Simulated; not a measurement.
# C2H3AlF2: molecular dynamics, part 2 of 2

The plan is to follow the molecule's vibrations and see whether its bonds hold. The start is relaxed first. Runs: 282 steps of 1 fs under a Langevin thermostat at 3000 K; 400 steps of 0.5 fs under a Langevin thermostat at 500 K. SMILES of the start: FC=[C](F)[AlH2].

UKS PBE0/STO-3G.

## 9. The log goes on: dynamics from the start

The log, continued, cut to the lines that bear on the results:

```text
md step   101: t =    50.50 fs  T =   627.6 K  F+E_penalty+E_count = -13958.27388774 eV  E_kin = 0.648971 eV  (30 SCF iters)
[...]
md step   133: t =    66.50 fs  T =   331.9 K  F+E_penalty+E_count = -13958.18823963 eV  E_kin = 0.343228 eV  (30 SCF iters)
[...]
md step   165: t =    82.50 fs  T =   281.4 K  F+E_penalty+E_count = -13958.09010954 eV  E_kin = 0.290958 eV  (25 SCF iters)
[...]
md step   197: t =    98.50 fs  T =   357.7 K  F+E_penalty+E_count = -13958.02900353 eV  E_kin = 0.369858 eV  (30 SCF iters)
[...]
md step   228: t =   114.00 fs  T =   512.2 K  F+E_penalty+E_count = -13958.21767640 eV  E_kin = 0.529707 eV  (30 SCF iters)
md step   229: t =   114.50 fs  T =   559.6 K  F+E_penalty+E_count = -13958.22322447 eV  E_kin = 0.578707 eV  (30 SCF iters)
```

## 10. The output, continued: dynamics from the start

The log, continued, cut to the lines that bear on the results:

```text
md step   230: t =   115.00 fs  T =   585.5 K  F+E_penalty+E_count = -13958.23624112 eV  E_kin = 0.605472 eV  (30 SCF iters)
[...]
md step   256: t =   128.00 fs  T =   410.9 K  F+E_penalty+E_count = -13958.00898147 eV  E_kin = 0.424924 eV  (30 SCF iters)
[...]
md step   282: t =   141.00 fs  T =   619.6 K  F+E_penalty+E_count = -13958.20017132 eV  E_kin = 0.640685 eV  (29 SCF iters)
[...]
md step   308: t =   154.00 fs  T =   504.7 K  F+E_penalty+E_count = -13957.99777645 eV  E_kin = 0.521923 eV  (29 SCF iters)
[...]
md step   399: t =   199.50 fs  T =   490.6 K  F+E_penalty+E_count = -13957.97670543 eV  E_kin = 0.507343 eV  (24 SCF iters)
[...]
md step   400: t =   200.00 fs  T =   560.4 K  F+E_penalty+E_count = -13958.00361229 eV  E_kin = 0.579512 eV  (32 SCF iters)
Total energy: -13958.00362555 eV, -512.9471721641 hartree
Atom 0 at    -1.147860     0.503279     0.285999 Å, force    -0.273926     0.901781     0.657542 eV/Å
Atom 1 at    -0.093848     0.418810     1.163098 Å, force     0.200891    -2.813091    -2.520492 eV/Å
Atom 2 at     0.858761    -0.546090     0.852172 Å, force     0.322389     2.595831     2.999088 eV/Å
Atom 3 at     1.818763    -0.601185     1.858737 Å, force     0.174975    -0.661231    -0.563961 eV/Å
Atom 4 at     0.716283    -1.389412    -0.771576 Å, force    -0.473956    -1.433893    -0.952898 eV/Å
Atom 5 at    -0.168039     0.883522     2.127387 Å, force    -0.234240     1.000367     1.039734 eV/Å
Atom 6 at     1.236209    -2.799306    -0.993549 Å, force     0.059826     0.561586    -0.106575 eV/Å
Atom 7 at    -0.291290    -0.671751    -1.605686 Å, force     0.224041    -0.151351    -0.552438 eV/Å
Dipole moment:     0.095677    -0.017432    -0.124971 e Å
```

Run time: 25 min. Hardware: 1 thread of Arm Neoverse N1, shared host; peak memory 0.12 GiB.

## 11. The trajectory

One step in 29; energies are changes from step 0:

| time (fs) | T (K) | potential energy change (meV/atom) |
| --- | --- | --- |
| 0.0 | 438 | 0.0 |
| 14.5 | 249 | 43.7 |
| 29.0 | 318 | 30.2 |
| 43.5 | 393 | 53.7 |
| 58.0 | 345 | 34.1 |
| 72.5 | 296 | 39.7 |
| 87.0 | 395 | 35.5 |
| 101.5 | 511 | 39.9 |
| 116.0 | 636 | 24.6 |
| 130.5 | 540 | 38.1 |
| 145.0 | 643 | 36.9 |
| 159.5 | 764 | 37.5 |
| 174.0 | 479 | 58.5 |
| 188.5 | 597 | 53.2 |
| 200.0 | 560 | 56.8 |

time (fs), T (K) and a bar:
```
      0.0        438 #########
      8.5        272 
     17.5        278 
     26.0        438 #########
     35.0        359 #####
     43.5        393 ######
     52.0        486 ###########
     61.0        350 ####
     69.5        381 ######
     78.5        359 #####
     87.0        395 #######
     95.5        421 ########
    104.5        556 ###############
    113.0        530 ##############
    121.5        493 ############
    130.5        540 ##############
    139.0        501 ############
    148.0        557 ###############
    156.5        835 ##############################
    165.0        659 #####################
    174.0        479 ###########
    182.5        625 ###################
    191.5        799 ############################
    200.0        560 ###############
```

Maxima of the velocity power spectrum (cm⁻¹, relative height; resolution about 330 cm⁻¹): 670 (93), 1290 (73), 2540 (37), 3290 (37).

## 12. Frames from the trajectory

Positions (Å) and forces (eV/Å):

```xyz
8
time_fs=25.0 T=411 dE=0.2022
F    -1.883    0.794    0.039   -0.749   -0.119   -0.257
C    -0.829    0.778    0.884    2.724   -0.071    0.543
C     0.394    0.242    0.478   -1.510   -0.169    0.061
F     1.484    0.330    1.333   -0.590    0.161   -0.105
Al    0.562   -0.926   -1.062    0.123    1.085    1.294
H    -0.957    1.315    1.863   -0.154   -0.230   -0.623
H     1.962   -1.291   -1.258    0.815   -0.445   -0.452
H    -0.595   -1.431   -1.800   -0.659   -0.211   -0.462
8
time_fs=50.0 T=649 dE=0.1842
F    -1.878    0.699    0.240    0.032   -0.090    0.055
C    -0.687    0.726    0.916   -0.798   -0.576   -0.646
C     0.426    0.099    0.450    1.133    0.658    0.730
F     1.555    0.340    1.230   -0.034   -0.194    0.124
Al    0.670   -0.959   -1.099   -1.788    0.535    0.414
H    -0.759    1.228    1.889    0.257    0.393    0.266
H     1.999   -1.260   -1.579    1.150   -0.385   -0.468
H    -0.668   -1.321   -1.642    0.048   -0.342   -0.476
8
time_fs=75.0 T=389 dE=0.2545
F    -1.893    0.581    0.390    1.561    0.180    0.241
C    -0.593    0.699    0.890   -1.372    0.498    0.113
C     0.495    0.019    0.426    0.861    0.031    0.927
F     1.618    0.212    1.284   -0.977   -0.189   -1.339
Al    0.692   -1.040   -1.185   -0.126    0.576    0.938
H    -0.510    1.437    1.747   -0.135   -0.846   -0.602
H     2.045   -1.451   -1.536    1.033   -0.253   -0.083
H    -0.367   -1.410   -2.130   -0.845    0.002   -0.195
8
time_fs=100.0 T=373 dE=0.4056
F    -1.792    0.519    0.391    0.878    0.578    0.600
C    -0.527    0.608    0.956   -0.629   -2.191   -2.565
C     0.546   -0.069    0.388   -0.519    1.944    2.912
F     1.616    0.029    1.268    0.733   -0.129   -0.147
Al    0.755   -1.074   -1.138    0.082   -0.015    0.170
H    -0.449    1.017    1.958   -0.171    0.625    0.705
H     1.988   -1.793   -1.343    1.218   -0.626   -0.248
H    -0.400   -1.148   -1.957   -1.591   -0.185   -1.427
8
time_fs=125.0 T=459 dE=0.3734
F    -1.706    0.521    0.260    2.397   -0.804    1.576
C    -0.522    0.349    1.051   -1.499    1.457   -0.012
C     0.625   -0.233    0.584    0.569    0.720    0.876
F     1.794   -0.063    1.395   -1.920   -0.580   -1.069
Al    0.728   -1.102   -1.113    0.149    0.579   -0.018
H    -0.581    0.895    2.063   -0.006   -0.769   -1.413
H     1.980   -1.808   -1.356    0.798   -0.669   -0.090
H    -0.192   -0.918   -2.268   -0.488    0.066    0.150
8
time_fs=150.0 T=530 dE=0.4592
F    -1.451    0.432    0.164    0.057    0.142    1.591
C    -0.428    0.294    1.107   -0.797   -0.658   -3.793
C     0.684   -0.322    0.612    1.335    1.674    3.673
F     1.752   -0.238    1.515   -0.043   -0.627   -0.527
Al    0.716   -1.115   -1.023   -0.755   -2.050   -2.546
H    -0.540    0.741    2.077   -0.326    0.576    1.099
H     1.590   -2.298   -1.433    0.063    0.738    0.361
H    -0.493   -0.878   -1.909    0.466    0.205    0.142
8
time_fs=175.0 T=510 dE=0.4214
F    -1.350    0.470    0.154    1.597   -0.105    1.427
C    -0.301    0.376    1.102   -0.402    0.189   -0.057
C     0.837   -0.340    0.776   -0.209    0.054    1.696
F     1.857   -0.498    1.798   -2.155    0.390   -2.401
Al    0.635   -1.254   -0.926    1.168   -0.099   -0.273
H    -0.525    0.921    2.084    0.328   -0.651   -1.243
H     1.732   -2.263   -1.270   -0.587    0.296    0.189
H    -0.398   -0.906   -1.994    0.260   -0.073    0.663
8
time_fs=200.0 T=560 dE=0.4545
F    -1.148    0.503    0.286   -0.274    0.902    0.657
C    -0.094    0.419    1.163    0.201   -2.813   -2.521
C     0.859   -0.546    0.852    0.322    2.596    2.999
F     1.819   -0.601    1.859    0.175   -0.661   -0.564
Al    0.716   -1.389   -0.772   -0.474   -1.434   -0.953
H    -0.168    0.883    2.127   -0.234    1.000    1.040
H     1.236   -2.799   -0.994    0.060    0.562   -0.107
H    -0.291   -0.672   -1.606    0.224   -0.151   -0.552
```

On run 2: Against a set 500 K the second half averages 576 K with a spread of 101 K. No bond forms or breaks.

## 13. Results

What follows sums up all 2 parts.

```
                                       quantity                                     value
                        relaxation of the start                   7 moves, 0.409 eV lower
                                  run 1: length                         282 steps of 1 fs
        run 1: temperature, first and last step                           2625 and 3495 K
                run 1: temperature, second half          mean 3343 K, from 2009 to 4986 K
           run 1: potential energy, second half  +204 meV/atom from this run's first step
                  run 1: bonds formed or broken                                         2
run 1: pieces by a distance rule, start and end                       C2H3AlF2 → C2H3AlF2
                                  run 2: length                       400 steps of 0.5 fs
        run 2: temperature, first and last step                             438 and 560 K
                run 2: temperature, second half             mean 576 K, from 373 to 858 K
           run 2: potential energy, second half   +44 meV/atom from this run's first step
                  run 2: bonds formed or broken                                         0
```

Mean temperatures of the second halves: 3343 K, 576 K. Bonds changed in run 1. Averages from a run of 200 fs with 8 atoms are rough. The nuclei move classically, without zero-point motion, which matters most for hydrogen. The basis is very small, so the numbers are rough.
